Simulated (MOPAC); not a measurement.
# CH4ClInO (SMILES C[O][InH][Cl]) at MNDO

What is the vertical ionisation energy of CH4ClInO at MNDO? 

The results are computed with MOPAC 23.2.5.

10 further runs of the same task are left out: 10 set aside as unsound or not needed.

## 1. The system as given

CH4ClInO has 8 atoms, charge 0, and is taken as a singlet. SMILES: `C[O][InH][Cl]`. Geometry: optimised at MNDO. This is one conformer, not always the lowest.

Bond lengths: C1–O2 1.367 Å, O2–In3 2.118 Å, In3–Cl4 2.413 Å, C1–H5 1.121 Å, C1–H6 1.121 Å, C1–H7 1.121 Å, In3–H8 1.602 Å. Angles: C1–O2–In3 120.4°, O2–In3–Cl4 112.3°, O2–C1–H5 113.0°, O2–C1–H6 113.0°, O2–C1–H7 109.0°, O2–In3–H8 122.0°, Cl4–In3–H8 125.7°, H5–C1–H6 107.2°, H5–C1–H7 107.3°, H6–C1–H7 107.3°.

## 2. Vibrational wavenumbers at MNDO

File job.mop:

```
force thermo(200,600,200) singlet mndo aux(precision=6) threads=1
frequencies of CH4ClInO
C[O][InH][Cl]
C      0.517009 +1     1.252077 +1     0.044951 +1
O      0.689959 +1     0.104628 +1     0.768088 +1
In    -0.372713 +1    -1.654419 +1     0.257174 +1
Cl    -1.808373 +1    -1.333156 +1    -1.655394 +1
H      0.804845 +1     1.137572 +1    -1.032873 +1
H     -0.539320 +1     1.628098 +1     0.067105 +1
H      1.165472 +1     2.056912 +1     0.478450 +1
H     -0.204064 +1    -3.017580 +1     1.080874 +1
```

Command:

```
$ mopac job.mop
```

job.out:

```text
MOPAC v23.2.5
MNDO CALCULATION RESULTS
[...]
           Empirical Formula: C H4 O In Cl  =     8 atoms
      MOLECULAR POINT GROUP   :   Cs
[...]
 DIPOLE           X         Y         Z       TOTAL
 POINT-CHG.     3.652    -0.455    -0.018     3.680
 HYBRID        -1.134     0.095     0.003     1.138
 SUM            2.518    -0.360    -0.016     2.544
          GRADIENT NORM =   0.07964
[...]
          ZERO POINT ENERGY      31.802 KCAL/MOL
[...]
 FREQUENCY            80.49         C 1 -- O 2         +25.0% (635.1%)      0.0%
[...]
 FREQUENCY           101.39         C 1 -- In3         +23.0% (580.3%)      3.6%
[...]
 FREQUENCY          1817.16         In3 -- H 8         +99.9% (100.0%)    100.0%
[...]
 FREQUENCY          3177.76         C 1 -- H 6         +48.7% ( 72.1%)     97.8%
[...]
 FREQUENCY          3186.47         C 1 -- H 7         +58.1% ( 78.7%)     99.2%
[...]
 FREQUENCY          3268.69         C 1 -- H 7         +40.5% ( 61.7%)     97.3%
[...]
   TEMP. (K)   PARTITION FUNCTION   H.O.F.    ENTHALPY  HEAT CAPACITY ENTROPY
                                   KCAL/MOL   CAL/MOLE    CAL/K/MOL  CAL/K/MOL
 298.00  VIB.     0.3500D+02                  2337.2257    13.6874    14.9084
         ROT.     0.2601D+06                   888.2803     2.9808    27.7586
         INT.     0.9103D+07                  3225.5060    16.6682    42.6669
         TRA.     0.2380D+28                  1480.4672     4.9680    41.5060
         TOT.                      -40.527    4705.9732    21.6363    84.1729
 200.00  VIB.     0.9072D+01                  1132.6536    10.7549    10.0454
         ROT.     0.1430D+06                   596.1613     2.9808    26.5699
[...]
           FORCE CONSTANT IN CARTESIAN COORDINATES (Millidynes/A)
    ATOM   CHEMICAL       X               Y               Z
   NUMBER   SYMBOL  FORCE CONSTANT  FORCE CONSTANT  FORCE CONSTANT
      1       C       11.664877        8.827268        8.531890
      2       O       10.718906        2.611144        0.808839
      3      In        3.969986        3.448514        0.457998
      4      Cl        0.970126        1.594932        0.031234
      5       H        1.754963        1.701871        3.954833
      6       H        1.773150        1.725330        3.913188
      7       H        1.535068        5.210718        0.673778
      8       H        1.942688        0.160526        0.094367
[...]
 * JOB ENDED NORMALLY *
[...]
```

Run time: 0.14 s. Hardware: 1 thread of Intel Xeon Platinum 8375C at 2.90GHz (Ice Lake), shared host.

## 3. The doublet cation: the energy at MNDO

File run.mop:

```
MNDO DOUBLET CHARGE=1 DISP 1SCF AUX(PRECISION=9) THREADS=1


C      0.517009 +1     1.252077 +1     0.044951 +1
O      0.689959 +1     0.104628 +1     0.768088 +1
In    -0.372713 +1    -1.654419 +1     0.257174 +1
Cl    -1.808373 +1    -1.333156 +1    -1.655394 +1
H      0.804845 +1     1.137572 +1    -1.032873 +1
H     -0.539320 +1     1.628098 +1     0.067105 +1
H      1.165472 +1     2.056912 +1     0.478450 +1
H     -0.204064 +1    -3.017580 +1     1.080874 +1
```

Command:

```
$ mopac run.mop
```

run.out:

```text
MOPAC v23.2.5
MNDO CALCULATION RESULTS
[...]
           Empirical Formula: C H4 O In Cl  =     8 atoms
      MOLECULAR POINT GROUP   :   Cs
[...]
     SCF FIELD WAS ACHIEVED
[...]
                              SUM =        191.07412 KCAL/MOL = FINAL HEAT OF FORMATION
          TOTAL ENERGY            =       -906.19111 EV
          ELECTRONIC ENERGY       =      -2105.42769 EV
          CORE-CORE REPULSION     =       1199.23659 EV
          COSMO AREA              =        126.96 SQUARE ANGSTROMS
          COSMO VOLUME            =        115.35 CUBIC ANGSTROMS
          IONIZATION POTENTIAL    =         16.694226 EV
          ALPHA SOMO LUMO (EV)    =        -16.732 -6.819
          BETA  SOMO LUMO (EV)    =        -16.694 -9.333
          NO. OF ALPHA ELECTRONS  =         12
          NO. OF BETA  ELECTRONS  =         11
          MOLECULAR WEIGHT        =        182.3150         POINT GROUP:  Cs
[...]
                             CARTESIAN COORDINATES
   1    C        0.517009000     1.252077000     0.044951000
   2    O        0.689959000     0.104628000     0.768088000
   3   In       -0.372713000    -1.654419000     0.257174000
   4   Cl       -1.808373000    -1.333156000    -1.655394000
   5    H        0.804845000     1.137572000    -1.032873000
   6    H       -0.539320000     1.628098000     0.067105000
   7    H        1.165472000     2.056912000     0.478450000
   8    H       -0.204064000    -3.017580000     1.080874000
           Empirical Formula: C H4 O In Cl  =     8 atoms
      MOLECULAR POINT GROUP   :   Cs
[...]
              NET ATOMIC CHARGES AND DIPOLE CONTRIBUTIONS
  ATOM NO.   TYPE          CHARGE      No. of ELECS.   s-Pop       p-Pop
    1          C           0.108924        3.8911     1.24030     2.65077
    2          O          -0.133238        6.1332     1.81665     4.31659
    3         In           0.813793        2.1862     1.23559     0.95062
    4         Cl          -0.210164        7.2102     1.98581     5.22436
    5          H           0.081173        0.9188     0.91883
    6          H           0.081203        0.9188     0.91880
    7          H           0.162867        0.8371     0.83713
    8          H           0.095442        0.9046     0.90456
 DIPOLE           X         Y         Z       TOTAL
 POINT-CHG.     3.449     2.533     3.116     5.293
 HYBRID         0.522     1.658    -0.107     1.741
 SUM            3.970     4.191     3.009     6.510
[...]
                    (S**2)  =    0.756517
[...]
 * JOB ENDED NORMALLY *
[...]
```

Run time: 0.04 s. Hardware: 1 thread of Intel Xeon Platinum 8375C at 2.90GHz (Ice Lake), shared host.

## 4. Summary of results

Level: MNDO.

| quantity | value |
| --- | --- |
| run 2, MNDO: heat of formation | -40.5 kcal/mol |
| run 2, MNDO: lowest harmonic wavenumber | 80 cm⁻¹ |
| run 2, MNDO: highest harmonic wavenumber | 3269 cm⁻¹ |
| run 2, MNDO: zero-point energy | 133.1 kJ/mol |
| doublet cation: total energy | -33.30191 Eh |
| doublet cation: HOMO energy (over α and β) | -16.69 eV |
| doublet cation: LUMO energy (over α and β) | -9.33 eV |
| doublet cation: heat of formation | 191.1 kcal/mol |
| doublet cation: ⟨S²⟩ | 0.757 |
| vertical ionisation energy (to the doublet cation) | 10.043 eV |

The vertical ionisation energy comes to 10.04 eV (969 kJ/mol). All 18 modes (run 2, MNDO) are real, so the shape is a minimum at this level.
